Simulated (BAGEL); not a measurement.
# CH3BCl2 (BCl2Me): HF/6-31G(d) (density fitting with qzvpp-jkfit, spherical functions)

What is the electronic atomisation energy of CH3BCl2 (BCl2Me) at HF/6-31G* (density fitting with qzvpp-jkfit, spherical functions)? 

The results are computed with BAGEL 1.2.2.

16 further runs of the same task are left out: 16 set aside as unsound or not needed.

### Step 1. The structure to begin with

CH3BCl2: 7 atoms, total charge 0, spin state singlet. SMILES: `CB(Cl)Cl`. Geometry: relaxed at GFN2-xTB.

Bond lengths: B1–Cl2 1.720 Å, B1–Cl3 1.718 Å, B1–C4 1.581 Å, C4–H5 1.090 Å, C4–H6 1.087 Å, C4–H7 1.087 Å. Angles: Cl2–B1–Cl3 118.1°, Cl2–B1–C4 120.8°, Cl3–B1–C4 121.1°, B1–C4–H5 110.0°, B1–C4–H6 112.7°, B1–C4–H7 112.3°, H5–C4–H6 106.7°, H5–C4–H7 106.3°, H6–C4–H7 108.5°.

### Step 2. The energy at HF/6-31G(d) (density fitting with qzvpp-jkfit, spherical functions)

input.json

```json
{ "bagel": [

{
  "title": "molecule",
  "basis": "6-31gs.json",
  "df_basis": "qzvpp-jkfit",
  "angstrom": true,
  "geometry": [
    { "atom": "B", "xyz": [    0.407670,    0.714760,    0.010450 ] },
    { "atom": "Cl", "xyz": [    2.127200,    0.742520,    0.021440 ] },
    { "atom": "Cl", "xyz": [   -0.425000,    2.216380,   -0.044730 ] },
    { "atom": "C", "xyz": [   -0.380800,   -0.655270,    0.017870 ] },
    { "atom": "H", "xyz": [   -0.469810,   -1.039470,   -0.998600 ] },
    { "atom": "H", "xyz": [   -1.392140,   -0.555210,    0.403330 ] },
    { "atom": "H", "xyz": [    0.132870,   -1.423710,    0.590240 ] }
  ]
},
{ "title": "hf" },
{ "title": "print", "file": "orbitals.molden", "orbitals": true }

]}
```

The basis set 6-31G* is read from a file made from the Basis Set Exchange's data (not shown).

Command:

```console
$ BAGEL_NUM_THREADS=1 BAGEL input.json > input.out
```

Standard output:

```text
* using 1 threads per process

  ===============================================================
  ===============================================================

  *** Geometry ***

  { "atom" : "B", "xyz" : [      0.770385,      1.350701,      0.019748 ] },
  { "atom" : "Cl", "xyz" : [      4.019825,      1.403159,      0.040516 ] },
  { "atom" : "Cl", "xyz" : [     -0.803134,      4.188351,     -0.084527 ] },
  { "atom" : "C", "xyz" : [     -0.719608,     -1.238281,      0.033769 ] },
  { "atom" : "H", "xyz" : [     -0.887812,     -1.964314,     -1.887081 ] },
  { "atom" : "H", "xyz" : [     -2.630763,     -1.049195,      0.762183 ] },
  { "atom" : "H", "xyz" : [      0.251088,     -2.690422,      1.115392 ] },

  Number of auxiliary basis functions:      460

  Since a DF basis is specified, we compute 2- and 3-index integrals:
    o Being stored without compression. Storage requirement is 0.018 GB

  Number of basis functions:       70
  Number of electrons      :       48

    * METHOD: MOLECULE                             0.20

  *** RHF ***

  === Nuclear Repulsion ===
   181.2649745021

      * DIIS with orbital gradients will be used.

  === RHF iteration (6-31gs.json) ===
      0       -983.27963562          0.01138581           0.06
      1       -983.34573967          0.00404580           0.06
      2       -983.35279337          0.00118398           0.06
[... 9 lines of this table left out ...]
     12       -983.35363479          0.00000000           0.06
    * SCF iteration converged.

    * Permanent dipole moment:
           (    0.302214,     0.525125,     0.006138) a.u.

    * METHOD: HF                                   0.90

    * METHOD: PRINT                                0.01

  ===============================================================
```

Run time: 1.4 s. Hardware: 1 thread of Arm Neoverse V2, shared host; peak memory 0.097 GiB.

### Step 3. The B atom

input.json

```json
{ "bagel": [

{
  "title": "molecule",
  "basis": "6-31gs.json",
  "df_basis": "qzvpp-jkfit",
  "angstrom": "true",
  "geometry": [
    { "atom": "B", "xyz": [    0.000000,    0.000000,    0.000000 ] }
  ]
},
{ "title": "uhf", "nopen": 1 },
{ "title": "print", "file": "orbitals.molden", "orbitals": "true" }

]}
```

The basis set 6-31G* is read from a file made from the Basis Set Exchange's data (not shown).

Run the same way, it converges to -24.52197 Eh (log not shown).

### Step 4. The C atom at the same level

calc.json

```json
{ "bagel" : [

{
  "title" : "molecule",
  "basis" : "6-31gs.json",
  "df_basis" : "qzvpp-jkfit",
  "angstrom" : true,
  "geometry" : [
    { "atom" : "C", "xyz" : [    0.000000,    0.000000,    0.000000 ] }
  ]
},
{ "title" : "uhf", "nopen" : 2 },
{ "title" : "print", "file" : "orbitals.molden", "orbitals" : true }

]}
```

The basis set 6-31G* is read from a file made from the Basis Set Exchange's data (not shown).

Command:

```console
$ BAGEL_NUM_THREADS=1 BAGEL calc.json > calc.out
```

Standard output:

```text
* using 1 threads per process

  ===============================================================
  ===============================================================

  *** Geometry ***

  { "atom" : "C", "xyz" : [      0.000000,      0.000000,      0.000000 ] },

  Number of auxiliary basis functions:       75

  Since a DF basis is specified, we compute 2- and 3-index integrals:
    o Being stored without compression. Storage requirement is 0.000 GB

  Number of basis functions:       14
  Number of electrons      :        6

    * METHOD: MOLECULE                             0.01

  *** Open-shell HF ***

  === Nuclear Repulsion ===
     0.0000000000

      * DIIS with orbital gradients will be used.

  === UHF iteration (6-31gs.json) ===
      0        -37.66117580          0.01874557           0.00
      1        -37.67797810          0.00625814           0.00
      2        -37.68011489          0.00248107           0.00
      3        -37.68056677          0.00007728           0.00
      4        -37.68057114          0.00001903           0.00
      5        -37.68057148          0.00000256           0.00
      6        -37.68057148          0.00000067           0.00
      7        -37.68057148          0.00000000           0.00
    * SCF iteration converged.

    * S^2 (UHF) is 2.0047

    * Permanent dipole moment:
           (   -0.000000,    -0.000000,    -0.000000) a.u.

    * METHOD: UHF                                  0.02

    * METHOD: PRINT                                0.00

  ===============================================================
```

Run time: 0.26 s. Hardware: 1 thread of Arm Neoverse V2, shared host.

### Step 5. The Cl atom, same level

job.json

```json
{ "bagel" : [

{
  "title" : "molecule",
  "basis" : "6-31gs.json",
  "df_basis" : "qzvpp-jkfit",
  "angstrom" : true,
  "geometry" : [
    { "atom" : "Cl", "xyz" : [       0.000000,       0.000000,       0.000000 ] }
  ]
},

{ "title" : "uhf", "nopen" : 1 },

{ "title" : "print", "file" : "orbitals.molden", "orbitals" : true }

]}
```

The basis set 6-31G* is read from a file made from the Basis Set Exchange's data (not shown).

Run the same way, it converges to -459.44651 Eh (log not shown).

### Step 6. The H atom

hf.json

```json
{ "bagel": [

{
  "title": "molecule",
  "basis": "6-31gs.json",
  "df_basis": "qzvpp-jkfit",
  "angstrom": true,
  "geometry": [
    { "atom": "H", "xyz": [    0.000000,    0.000000,    0.000000 ] }
  ]
},
{ "title": "uhf", "nopen": 1 },
{ "title": "print", "file": "orbitals.molden", "orbitals": true }

]}
```

The basis set 6-31G* is read from a file made from the Basis Set Exchange's data (not shown).

Run the same way, it converges to -0.49823 Eh (log not shown).

### Step 7. Outcome

Level: HF/6-31G* (density fitting with qzvpp-jkfit, spherical functions).

| quantity | value |
| --- | --- |
| molecule: total energy | -983.35363 Eh |
| molecule: dipole moment | 1.54 D |
| molecule: HOMO energy | -12.31 eV |
| molecule: LUMO energy | 2.80 eV |
| molecule: HOMO–LUMO gap | 15.11 eV |
| B atom: total energy | -24.52197 Eh |
| B atom: dipole moment | 0.00 D |
| B atom: ⟨S²⟩ | 0.754 |
| C atom: total energy | -37.68057 Eh |
| C atom: dipole moment | 0.00 D |
| C atom: ⟨S²⟩ | 2.005 |
| Cl atom: total energy | -459.44651 Eh |
| Cl atom: dipole moment | 0.00 D |
| Cl atom: ⟨S²⟩ | 0.755 |
| H atom: total energy | -0.49823 Eh |
| H atom: dipole moment | 0.00 D |
| H atom: ⟨S²⟩ | 0.750 |
| electronic atomisation energy | 20.773 eV |

Taking the molecule apart into free atoms costs 20.77 eV (479 kcal/mol), before zero-point energy and without spin-orbit coupling. Hartree–Fock lacks the correlation of the bonding pairs, which as a rule makes this value much too low; in minimal bases other errors can mask that.
